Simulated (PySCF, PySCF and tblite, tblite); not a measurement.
# C6H8O3: a path driven as rotation about a bond, and NMR exchange, part 2 of 2

PySCF and tblite. Atoms count from 0. Earlier steps stand in the parts before.

## 7. Shieldings, saddle of leg 1: PBE0/pcSseg-1 in chloroform

The job: settings as JSON, then the geometry in Å.

```
{"job": {"kind": "nmr", "xc": "PBE0", "basis": "pcSseg-1", "solvent": "chloroform", "pop": false}, "charge": 0, "multiplicity": 1}
C     -3.032073     1.303588     0.232531
C     -1.756310     1.035978    -0.030736
C     -1.220548    -0.315046    -0.043043
O     -2.108982    -1.284231     0.247346
C      0.076463    -0.615383    -0.313071
C      1.126798     0.318979    -0.666442
O      1.031245     1.511030    -0.807993
O      2.343123    -0.314927    -0.896630
C      3.101616    -0.565615     0.266879
H     -3.738063     0.520025     0.452171
H     -3.403551     2.313297     0.234281
H     -1.042932     1.812376    -0.257415
H     -1.691988    -2.155250     0.206122
H      0.383165    -1.654847    -0.299374
H      3.995802    -1.091266    -0.062517
H      2.549783    -1.189570     0.980326
H      3.386451     0.370862     0.757564
```

The program printed:

```text
coarse grid: 14736 points
cycle   1  E = -458.2504442965  dE =  1.529e+00  |g| = 1.022e+00  |ddm| = 3.803e+00
cycle   2  E = -457.9086784529  dE =  3.418e-01  |g| = 1.706e+00  |ddm| = 2.233e+00
cycle   3  E = -458.4296784890  dE = -5.210e-01  |g| = 2.487e-01  |ddm| = 1.582e+00
cycle   4  E = -458.4411872418  dE = -1.151e-02  |g| = 8.289e-02  |ddm| = 2.368e-01
cycle   5  E = -458.4422644432  dE = -1.077e-03  |g| = 2.394e-02  |ddm| = 6.983e-02
cycle   6  E = -458.4423836617  dE = -1.192e-04  |g| = 5.694e-03  |ddm| = 2.427e-02
cycle   7  E = -458.4423892345  dE = -5.573e-06  |g| = 2.317e-03  |ddm| = 5.364e-03
final grid: 143848 points
cycle   8  E = -458.5269012619  dE = -1.940e-05  |g| = 1.536e-02  |ddm| = 3.624e-02
cycle   9  E = -458.5268227448  dE =  7.852e-05  |g| = 2.564e-02  |ddm| = 2.936e-02
cycle  10  E = -458.5269446980  dE = -1.220e-04  |g| = 2.492e-03  |ddm| = 1.915e-02
cycle  11  E = -458.5269458911  dE = -1.193e-06  |g| = 4.219e-04  |ddm| = 1.814e-03
cycle  12  E = -458.5269459191  dE = -2.807e-08  |g| = 1.551e-04  |ddm| = 4.696e-04
cycle  13  E = -458.5269459236  dE = -4.451e-09  |g| = 4.961e-05  |ddm| = 1.449e-04
cycle  14  E = -458.5269459242  dE = -5.604e-10  |g| = 1.340e-05  |ddm| = 5.408e-05
converged SCF energy = -458.5269459242

GIAO shielding tensors (ppm)
atom      isotropic    diamagn.    paramagn.     s11        s22        s33       span
  0 C       50.509     251.418    -200.909    -68.138     41.668    177.997    246.135
  1 C       51.684     255.516    -203.832    -66.774     56.630    165.197    231.972
  2 C        9.715     255.660    -245.945   -100.890     14.332    115.703    216.593
  3 O      190.025     390.878    -200.852    106.810    218.243    245.023    138.212
  4 C       88.413     261.692    -173.279     21.104    112.007    132.128    111.024
  5 C        6.154     249.914    -243.760    -93.951     44.707     67.706    161.657
  6 O     -122.066     406.388    -528.454   -407.917   -250.075    291.793    699.710
  7 O      185.339     403.907    -218.568     87.382    152.591    316.044    228.661
  8 C      127.688     244.525    -116.836     96.620    104.018    182.427     85.808
  9 H       24.948      29.664      -4.716     21.567     23.584     29.694      8.127
 10 H       25.312      27.791      -2.479     22.801     24.633     28.501      5.699
 11 H       23.309      32.648      -9.338     18.845     21.439     29.644     10.799
 12 H       25.773      33.236      -7.463     19.339     24.418     33.564     14.225
 13 H       26.416      35.121      -8.704     22.742     24.983     31.524      8.783
 14 H       27.534      27.084       0.450     24.331     25.194     33.075      8.744
 15 H       27.857      30.296      -2.439     24.132     26.997     32.441      8.309
 16 H       27.807      28.491      -0.683     24.010     25.903     33.509      9.499
```

Wall time 22 s (1 thread of Arm Neoverse V2, shared host); peak memory 0.97 GiB.

Key values: HOMO -7.10 eV, LUMO -1.97 eV; dipole 4.77 D.

## 8. Shieldings, end: PBE0/pcSseg-1 in chloroform

The job: settings as JSON, then the geometry in Å.

```
{"job": {"kind": "nmr", "xc": "PBE0", "basis": "pcSseg-1", "solvent": "chloroform", "pop": false}, "charge": 0, "multiplicity": 1}
C     -3.171929     1.107438    -0.092096
C     -1.845791     1.029036    -0.143644
C     -1.116638    -0.193225     0.153272
O     -1.893250    -1.245018     0.489578
C      0.233671    -0.318400     0.112723
C      1.177114     0.738187    -0.235387
O      0.880161     1.868219    -0.546813
O      2.501937     0.448528    -0.214959
C      3.021269    -0.815046     0.129732
H     -3.778430     0.258037     0.175129
H     -3.685961     2.025543    -0.316570
H     -1.229739     1.872761    -0.410956
H     -1.355367    -2.025902     0.675099
H      0.646879    -1.287632     0.358631
H      2.693362    -1.592979    -0.566292
H      2.760904    -1.095955     1.154557
H      4.103205    -0.710424     0.056710
```

The program printed:

```text
coarse grid: 14736 points
cycle   1  E = -458.2593354908  dE =  1.557e+00  |g| = 1.020e+00  |ddm| = 3.811e+00
cycle   2  E = -457.9108114524  dE =  3.485e-01  |g| = 1.709e+00  |ddm| = 2.401e+00
cycle   3  E = -458.4359128109  dE = -5.251e-01  |g| = 2.669e-01  |ddm| = 1.762e+00
cycle   4  E = -458.4488910726  dE = -1.298e-02  |g| = 8.765e-02  |ddm| = 2.586e-01
cycle   5  E = -458.4500623563  dE = -1.171e-03  |g| = 2.739e-02  |ddm| = 7.572e-02
cycle   6  E = -458.4502192157  dE = -1.569e-04  |g| = 6.276e-03  |ddm| = 2.716e-02
cycle   7  E = -458.4502261959  dE = -6.980e-06  |g| = 2.575e-03  |ddm| = 6.105e-03
final grid: 143848 points
cycle   8  E = -458.5349123959  dE = -2.874e-05  |g| = 1.525e-02  |ddm| = 4.426e-02
cycle   9  E = -458.5348407780  dE =  7.162e-05  |g| = 2.479e-02  |ddm| = 2.911e-02
cycle  10  E = -458.5349554739  dE = -1.147e-04  |g| = 2.155e-03  |ddm| = 1.913e-02
cycle  11  E = -458.5349564215  dE = -9.476e-07  |g| = 4.396e-04  |ddm| = 1.698e-03
cycle  12  E = -458.5349564504  dE = -2.892e-08  |g| = 1.884e-04  |ddm| = 4.676e-04
cycle  13  E = -458.5349564568  dE = -6.392e-09  |g| = 5.547e-05  |ddm| = 1.897e-04
cycle  14  E = -458.5349564575  dE = -6.745e-10  |g| = 1.460e-05  |ddm| = 6.224e-05
converged SCF energy = -458.5349564575

GIAO shielding tensors (ppm)
atom      isotropic    diamagn.    paramagn.     s11        s22        s33       span
  0 C       50.986     251.570    -200.584    -67.719     42.854    177.824    245.543
  1 C       51.140     255.525    -204.386    -66.929     55.224    165.125    232.054
  2 C       11.523     254.253    -242.730    -95.972     16.520    114.021    209.993
  3 O      191.507     391.383    -199.876    111.726    223.946    238.849    127.123
  4 C       97.258     266.888    -169.630     23.002    118.332    150.440    127.438
  5 C       14.138     247.963    -233.825    -73.007     44.270     71.153    144.160
  6 O      -64.362     406.075    -470.436   -312.250   -170.259    289.424    601.674
  7 O      155.551     397.227    -241.676    -38.785    231.616    273.821    312.606
  8 C      131.710     245.531    -113.821    107.669    108.159    179.304     71.635
  9 H       24.984      29.964      -4.980     21.601     23.580     29.771      8.170
 10 H       25.359      27.538      -2.179     22.862     24.678     28.536      5.674
 11 H       23.093      32.384      -9.291     18.145     21.249     29.884     11.739
 12 H       25.931      34.058      -8.127     19.465     24.665     33.664     14.198
 13 H       26.511      37.429     -10.917     22.254     24.780     32.501     10.247
 14 H       27.723      29.631      -1.908     24.400     25.946     32.823      8.422
 15 H       27.726      29.576      -1.850     24.405     25.984     32.789      8.384
 16 H       27.449      26.578       0.871     23.257     25.903     33.187      9.930
```

Run time: 22 s. Hardware: 1 thread of Arm Neoverse V2, shared host; peak memory 1 GiB.

Key values: HOMO -7.08 eV, LUMO -1.82 eV; dipole 6.07 D.

## 9. Barriers, rates and exchange

The job: settings as JSON, then the geometry in Å.

```
{"job": {"smiles": "C=CC(O)=CC(=O)OC", "charge": 0, "mult": 1, "motion": "rotation", "what": "ester", "atoms": [5, 7], "drives": [{"terms": [["t", [4, 5, 7, 8], 0.5], ["t", [6, 5, 7, 8], 0.5]], "by": 180, "n": 12}], "study": "path", "level": {"kind": "nmr", "xc": "PBE0", "basis": "pcSseg-1", "solvent": "chloroform"}, "fields": [360, 700, 800], "first": 2, "seed": 530, "kind": "path"}, "charge": 0, "multiplicity": 1}
C     -3.024602     1.405499     0.212329
C     -1.768188     0.973864     0.171046
C     -1.416444    -0.413740    -0.085785
O     -2.463475    -1.242324    -0.282958
C     -0.145093    -0.877080    -0.131152
C      1.068551    -0.099668     0.062409
O      1.170295     1.083351     0.294898
O      2.148350    -0.906253    -0.055222
C      3.406824    -0.276680     0.111820
H     -3.853998     0.736469     0.054672
H     -3.256975     2.438327     0.404607
H     -0.929478     1.633746     0.327388
H     -2.154453    -2.142974    -0.446864
H      0.035211    -1.926092    -0.328075
H      4.155857    -1.054171    -0.015322
H      3.480446     0.168908     1.106497
H      3.540176     0.510851    -0.633358
```

The program printed:

```text
stationary points (kcal/mol above the start)
  n  kind          group   xTB      DFT    lowest mode
  0  minimum      Cs       0.00     0.00      50.0
  1  saddle       C1      13.24    11.61    -122.7
  2  minimum      Cs       8.14     6.52       9.5

GFN2-xTB energies: T/K, barrier G, reaction G (kcal/mol), k forward, k back (1/s)
 150.00    12.92     8.10   9.41e-07   5.91e+05
 200.00    13.00     8.07     0.0523   3.47e+07
 250.00    13.09     8.04       37.9   4.06e+08
 298.15    13.18     8.01   2.71e+03   2.01e+09
 350.00    13.29     7.97   7.32e+04   6.89e+09
 400.00    13.41     7.92    7.9e+05   1.68e+10
 500.00    13.65     7.82   2.25e+07   5.86e+10

PBE0/pcSseg-1 + D3(BJ), IEF-PCM chloroform energies: T/K, barrier G, reaction G (kcal/mol), k forward, k back (1/s)
 150.00    11.28     6.48   0.000228   6.27e+05
 200.00    11.36     6.45       3.22   3.62e+07
 250.00    11.45     6.42   1.02e+03   4.21e+08
 298.15    11.54     6.39   4.29e+04   2.07e+09
 350.00    11.65     6.35    7.7e+05   7.07e+09
 400.00    11.77     6.30   6.19e+06   1.72e+10
 500.00    12.02     6.20   1.17e+08   5.97e+10
```

Barriers by level (kcal/mol; entropies in cal/(mol K)). Zero-point and thermal terms come from xTB in every row. ΔG‡ leaves symmetry out; the rate counts equivalent paths (a factor of 2); effective ΔG‡, where given, is the barrier that would give that rate by Eyring's equation alone:

| level | ΔE‡ | with zero-point | ΔH‡ | ΔS‡ | ΔG‡ (298 K) | ΔE of reaction | k at 298 K (1/s) | effective ΔG‡ |
| --- | --- | --- | --- | --- | --- | --- | --- | --- |
| GFN2-xTB | 13.25 | 12.77 | 12.34 | -2.8 | 13.18 | 8.14 | 2.7e+03 | 12.77 |
| PBE0/pcSseg-1 + D3(BJ), IEF-PCM chloroform | 11.61 | 11.13 | 10.70 | -2.8 | 11.54 | 6.52 | 4.3e+04 | 11.13 |

Sites that the driver pairs across this motion, and where their lines would merge (no couplings; faster rotations or exchange between molecules can average them sooner):

| nucleus | sites: shielding (ppm) | proton frequency (MHz) | spread (Hz) | coalescence (K) | lines at 298 K |
| --- | --- | --- | --- | --- | --- |
| ¹³C | C4: 88.8; C4 (end): 97.3 | 800 | 1708 | not given | – |
| ¹⁷O | O6: -50.6; O6 (end): -64.4 | 800 | 1491 | not given | – |
| ¹⁷O | O7: 141.9; O7 (end): 155.6 | 800 | 1486 | not given | – |
| ¹⁷O | O3: 197.8; O3 (end): 191.5 | 800 | 683 | not given | – |
| ¹³C | C2: 14.2; C2 (end): 11.5 | 800 | 529 | not given | – |
| ¹³C | C0: 53.5; C0 (end): 51.0 | 800 | 509 | not given | – |
| ¹³C | C5: 11.9; C5 (end): 14.1 | 800 | 449 | not given | – |
| ¹³C | C8: 133.6; C8 (end): 131.7 | 800 | 387 | not given | – |

A dash: the driver gave no coalescence for this row (it judged the minor form too scarce).

Rows that set an atom against itself at the end compare its shielding in the two forms.

Lines of quadrupolar nuclei are broad, so their coalescence could hardly be seen.

## 10. Summary of results

This closing draws on all 2 parts.

| quantity | value |
| --- | --- |
| barrier (PBE0/pcSseg-1 + D3(BJ), IEF-PCM chloroform) | ΔE‡ 11.6, ΔG‡(298 K) 11.5 kcal/mol |
| barrier (GFN2-xTB) | ΔE‡ 13.2 kcal/mol |
| rate at 298 K | 4.3e+04 s⁻¹ |
| end of the path | 6.5 kcal/mol from the start |

**Reading.** DFT puts the top 11.6 kcal/mol above the start (xTB: 13.2); the rate from the DFT barrier is 4.3e+04 s⁻¹ at 298 K. An error of 1.4 kcal/mol changes that rate tenfold.
